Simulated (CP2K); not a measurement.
# Si2NH6Cl (SMILES N[SiH]([SiH3])Cl): PBE0/TZV2P-MOLOPT-PBE0-GTH (core potential)

What is the energy change on altering one bond length of Si2NH6Cl at PBE0/TZV2P-MOLOPT-PBE0-GTH (core potential)? 

The results are computed with CP2K 2026.2.

4 further runs of the same task are left out: 4 set aside as unsound or not needed.

## 1. The molecule

Si2NH6Cl: 10 atoms, total charge 0, spin state singlet. As SMILES, `N[SiH]([SiH3])Cl`. The coordinates come from a PBE0-D4/def2-TZVP relaxation. This is one conformer, not always the lowest.

Bond lengths: N1–Si2 1.706 Å, Si2–Si3 2.336 Å, Si2–Cl4 2.083 Å, N1–H5 1.008 Å, N1–H6 1.008 Å, Si2–H7 1.482 Å, Si3–H8 1.486 Å, Si3–H9 1.489 Å, Si3–H10 1.488 Å. Some angles: N1–Si2–Si3 109.4°, N1–Si2–Cl4 114.5°, Si3–Si2–Cl4 106.1°, N1–Si2–H7 107.1°, Si3–Si2–H7 114.7°, Cl4–Si2–H7 105.1°, Si2–N1–H5 120.5°, Si2–N1–H6 120.3°, Si2–Si3–H8 110.2°, Si2–Si3–H9 108.8°.

## 2. The energy at PBE0/TZV2P-MOLOPT-PBE0-GTH (core potential)

The input, molecule.inp:

```
&GLOBAL
   PROJECT_NAME molecule
   RUN_TYPE ENERGY
   PRINT_LEVEL MEDIUM
&END GLOBAL
&FORCE_EVAL
   METHOD Quickstep
   &DFT
      BASIS_SET_FILE_NAME BASIS_MOLOPT_UZH
      BASIS_SET_FILE_NAME BASIS_ADMM_UZH
      POTENTIAL_FILE_NAME POTENTIAL_UZH
      &QS
         METHOD GPW
         EPS_DEFAULT 1.0E-10
      &END QS
      &MGRID
         CUTOFF 400
         REL_CUTOFF 50
         NGRIDS 4
      &END MGRID
      &POISSON
         PERIODIC NONE
         POISSON_SOLVER MULTIPOLE
      &END POISSON
      &SCF
         SCF_GUESS ATOMIC
         EPS_SCF 1.0E-06
         MAX_SCF 150
         ADDED_MOS 5
         &DIAGONALIZATION
            ALGORITHM STANDARD
         &END DIAGONALIZATION
         &MIXING
            METHOD DIRECT_P_MIXING
            ALPHA 0.4
         &END MIXING
      &END SCF
      &XC
         &XC_FUNCTIONAL
            &PBE
               SCALE_X 0.75
               SCALE_C 1.0
            &END PBE
         &END XC_FUNCTIONAL
         &HF
            FRACTION 0.25
            &SCREENING
               EPS_SCHWARZ 1.0E-09
            &END SCREENING
            &MEMORY
               MAX_MEMORY 1050
            &END MEMORY
         &END HF
      &END XC
      &AUXILIARY_DENSITY_MATRIX_METHOD
         ADMM_TYPE ADMMS
         EXCH_CORRECTION_FUNC PBEX
      &END AUXILIARY_DENSITY_MATRIX_METHOD
      &PRINT
         &MOMENTS
            PERIODIC F
            REFERENCE COM
            MAX_MOMENT 1
         &END MOMENTS
         &MO ON
            ENERGIES T
            OCCUPATION_NUMBERS T
            NDIGITS 6
            &EACH
               QS_SCF 0
            &END EACH
            ADD_LAST NUMERIC
         &END MO
         &HIRSHFELD OFF
         &END HIRSHFELD
      &END PRINT
   &END DFT
   &SUBSYS
      &CELL
         ABC 10.6 11.8 11.1
         PERIODIC NONE
      &END CELL
      &COORD
         N     -0.500400     1.640400    -0.476600
         Si    -0.088700     0.024400    -0.834700
         Si     0.678000    -1.030800     1.103600
         Cl    -1.669600    -1.135800    -1.538400
         H     -1.066800     1.857300     0.327900
         H     -0.657600     2.302300    -1.220500
         H      0.889100     0.060000    -1.948200
         H      0.872200    -2.482600     0.855100
         H     -0.336100    -0.853800     2.179500
         H      1.962900    -0.432600     1.555400
      &END COORD
      &TOPOLOGY
         &CENTER_COORDINATES
         &END CENTER_COORDINATES
      &END TOPOLOGY
      &KIND N
         BASIS_SET ORB TZV2P-MOLOPT-PBE0-GTH-q5
         BASIS_SET AUX_FIT admm-tzp-q5
         POTENTIAL GTH-PBE0-q5
      &END KIND
      &KIND Si
         BASIS_SET ORB TZV2P-MOLOPT-PBE0-GTH-q4
         BASIS_SET AUX_FIT admm-tzp-q4
         POTENTIAL GTH-PBE0-q4
      &END KIND
      &KIND Cl
         BASIS_SET ORB TZV2P-MOLOPT-PBE0-GTH-q7
         BASIS_SET AUX_FIT admm-tzp-q7
         POTENTIAL GTH-PBE0-q7
      &END KIND
      &KIND H
         BASIS_SET ORB TZV2P-MOLOPT-PBE0-GTH-q1
         BASIS_SET AUX_FIT admm-tzp-q1
         POTENTIAL GTH-PBE0-q1
      &END KIND
   &END SUBSYS
&END FORCE_EVAL
```

Launch:

```
OMP_NUM_THREADS=1 cp2k.psmp -i molecule.inp > molecule.out 2>&1
```

Standard output:

```text
CP2K| version string:                                       CP2K version 2026.2
[...]
 GLOBAL| Method name                                                        CP2K
[...]
 GLOBAL| Run type                                                         ENERGY
[...]
 DFT| Spin restricted Kohn-Sham (RKS) calculation                            RKS
 DFT| Multiplicity                                                             1
[...]
 DFT| Charge                                                                   0
[...]
 FUNCTIONAL| PBE:
 QS| Method:                                                                 GPW
[...]
 QS| Density cutoff [a.u.]:                                                200.0
[...]
 QS| Relative density cutoff [a.u.]:                                        25.0
[...]
                             - Atoms:                                         10
[...]
                             - Spherical basis functions:                    200
[...]
 Number of electrons:                                                         26
[...]
     1 P_Mix/Diag. 0.40E+00    4.7     1.38205664       -33.8063588672 -3.38E+01
[...]
    15 DIIS/Diag.  0.68E-06    3.0     0.00000043       -36.4261953477 -6.04E-12
  *** SCF run converged in    15 steps ***
[...]
  Overlap energy of the core charge distribution:               0.00000028687517
  Self energy of the core charge distribution:                -86.97986724782797
  Core Hamiltonian energy:                                     22.41651355655825
  Hartree energy:                                              38.16604661982249
  Exchange-correlation energy:                                 -7.72527238698504
  Hartree-Fock Exchange energy:                                -2.30361617614912
  Total energy:                                               -36.42619534770623
[...]
                     Mulliken Population Analysis
 #  Atom  Element  Kind  Atomic population                           Net charge
       1     N        1          5.335169                             -0.335169
       2     Si       2          3.497004                              0.502996
       3     Si       2          3.788902                              0.211098
       4     Cl       3          7.333670                             -0.333670
       5     H        4          0.899502                              0.100498
       6     H        4          0.900511                              0.099489
       7     H        4          1.066703                             -0.066703
       8     H        4          1.056385                             -0.056385
       9     H        4          1.062065                             -0.062065
      10     H        4          1.060089                             -0.060089
 # Total charge                             26.000000                  0.000000
[...]
  Dipole moment [Debye]
    X=  0.2854321E+00 Y=  0.1831711E+01 Z=  0.6049227E+00  Total=      1.9500177
 ENERGY| Total FORCE_EVAL ( QS ) energy [hartree]            -36.426195347706233
[...]
```

Wall time 50 s (1 thread of Arm Neoverse V2, shared host); peak memory 1.2 GiB.

## 3. The distorted shape

The input, run.inp:

```
&GLOBAL
   PROJECT_NAME run
   RUN_TYPE ENERGY
   PRINT_LEVEL MEDIUM
&END GLOBAL

&FORCE_EVAL
   METHOD Quickstep
   &DFT
      BASIS_SET_FILE_NAME BASIS_MOLOPT_UZH
      BASIS_SET_FILE_NAME BASIS_ADMM_UZH
      POTENTIAL_FILE_NAME POTENTIAL_UZH
      &QS
         METHOD GPW
         EPS_DEFAULT 1.0E-10
      &END QS
      &MGRID
         CUTOFF 400
         REL_CUTOFF 50
         NGRIDS 4
      &END MGRID
      &POISSON
         PERIODIC NONE
         POISSON_SOLVER MULTIPOLE
      &END POISSON
      &SCF
         SCF_GUESS ATOMIC
         EPS_SCF 1.0E-06
         MAX_SCF 80
         ADDED_MOS 5
         &DIAGONALIZATION
            ALGORITHM STANDARD
         &END DIAGONALIZATION
         &MIXING
            METHOD DIRECT_P_MIXING
            ALPHA 0.4
         &END MIXING
      &END SCF
      &XC
         &XC_FUNCTIONAL
            &PBE
               SCALE_X 0.75
               SCALE_C 1.0
            &END PBE
         &END XC_FUNCTIONAL
         &HF
            FRACTION 0.25
            &SCREENING
               EPS_SCHWARZ 1.0E-09
            &END SCREENING
            &MEMORY
               MAX_MEMORY 1050
            &END MEMORY
         &END HF
      &END XC
      &AUXILIARY_DENSITY_MATRIX_METHOD
         ADMM_TYPE ADMMS
         EXCH_CORRECTION_FUNC PBEX
      &END AUXILIARY_DENSITY_MATRIX_METHOD
      &PRINT
         &MOMENTS
            PERIODIC F
            REFERENCE COM
            MAX_MOMENT 1
         &END MOMENTS
         &MO ON
            ENERGIES T
            OCCUPATION_NUMBERS T
            NDIGITS 6
            &EACH
               QS_SCF 0
            &END EACH
            ADD_LAST NUMERIC
         &END MO
         &HIRSHFELD OFF
         &END HIRSHFELD
      &END PRINT
   &END DFT
   &SUBSYS
      &CELL
         ABC 10.6 12.5 11.1
         PERIODIC NONE
      &END CELL
      &COORD
         SCALED T
         N    0.43895755   0.66748032   0.44664414
         Si   0.47779717   0.53820032   0.41438288
         Si   0.55012736   0.45378432   0.58900450
         Cl   0.32865566   0.44538432   0.35098649
         H    0.38552358   0.68483232   0.51912162
         H    0.42412736   0.72043232   0.37962613
         H    0.57004245   0.54104832   0.31406757
         H    0.57760858   0.27956768   0.55542333
         H    0.45445755   0.46794432   0.68593243
         H    0.67134434   0.50164032   0.62970721
      &END COORD
      &KIND N
         BASIS_SET ORB TZV2P-MOLOPT-PBE0-GTH-q5
         BASIS_SET AUX_FIT admm-tzp-q5
         POTENTIAL GTH-PBE0-q5
      &END KIND
      &KIND Si
         BASIS_SET ORB TZV2P-MOLOPT-PBE0-GTH-q4
         BASIS_SET AUX_FIT admm-tzp-q4
         POTENTIAL GTH-PBE0-q4
      &END KIND
      &KIND Cl
         BASIS_SET ORB TZV2P-MOLOPT-PBE0-GTH-q7
         BASIS_SET AUX_FIT admm-tzp-q7
         POTENTIAL GTH-PBE0-q7
      &END KIND
      &KIND H
         BASIS_SET ORB TZV2P-MOLOPT-PBE0-GTH-q1
         BASIS_SET AUX_FIT admm-tzp-q1
         POTENTIAL GTH-PBE0-q1
      &END KIND
   &END SUBSYS
&END FORCE_EVAL
```

Launch:

```
OMP_NUM_THREADS=1 cp2k.psmp -i run.inp > run.out 2>&1
```

Standard output (excerpt; [...] marks lines left out):

```text
CP2K| version string:                                       CP2K version 2026.2
[...]
 GLOBAL| Method name                                                        CP2K
[...]
 GLOBAL| Run type                                                         ENERGY
[...]
 DFT| Spin restricted Kohn-Sham (RKS) calculation                            RKS
 DFT| Multiplicity                                                             1
[...]
 DFT| Charge                                                                   0
[...]
 FUNCTIONAL| PBE:
 QS| Method:                                                                 GPW
[...]
 QS| Density cutoff [a.u.]:                                                200.0
[...]
 QS| Relative density cutoff [a.u.]:                                        25.0
[...]
                             - Atoms:                                         10
[...]
                             - Spherical basis functions:                    200
[...]
 Number of electrons:                                                         26
[...]
     1 P_Mix/Diag. 0.40E+00    4.9     1.44894634       -33.6065431902 -3.36E+01
[...]
    17 DIIS/Diag.  0.91E-07    3.2     0.00000009       -36.3524887331 -1.19E-12
  *** SCF run converged in    17 steps ***
[...]
  Overlap energy of the core charge distribution:               0.00000027350078
  Self energy of the core charge distribution:                -86.97986724782797
  Core Hamiltonian energy:                                     22.17795855499266
  Hartree energy:                                              38.36118944718434
  Exchange-correlation energy:                                 -7.64080468728833
  Hartree-Fock Exchange energy:                                -2.27096507370279
  Total energy:                                               -36.35248873314131
[...]
                     Mulliken Population Analysis
 #  Atom  Element  Kind  Atomic population                           Net charge
       1     N        1          5.331648                             -0.331648
       2     Si       2          3.504215                              0.495785
       3     Si       2          3.854188                              0.145812
[...]
  Dipole moment [Debye]
    X=  0.4023003E-01 Y=  0.2872775E+01 Z=  0.6062706E+00  Total=      2.9363279
 ENERGY| Total FORCE_EVAL ( QS ) energy [hartree]            -36.352488733141314
[...]
```

Run time: 60 s. Hardware: 1 thread of Arm Neoverse V2, shared host; peak memory 1.3 GiB.

## 4. What came out

At PBE0/TZV2P-MOLOPT-PBE0-GTH (core potential):

```
                                                          quantity         value
                                         first shape: total energy  -36.42620 Eh
                                        first shape: dipole moment        1.95 D
                                          first shape: HOMO energy      -7.88 eV
                                          first shape: LUMO energy      -0.21 eV
                                        first shape: HOMO–LUMO gap       7.67 eV
                                     distorted shape: total energy  -36.35249 Eh
                                    distorted shape: dipole moment        2.94 D
                                      distorted shape: HOMO energy      -7.78 eV
                                      distorted shape: LUMO energy      -1.67 eV
                                    distorted shape: HOMO–LUMO gap       6.11 eV
energy change with the Si3–H8 bond stretched from 1.486 to 2.228 Å      2.006 eV
```

What this shows: With the Si3–H8 bond stretched from 1.486 to 2.228 Å the energy rises by 2.01 eV (194 kJ/mol).
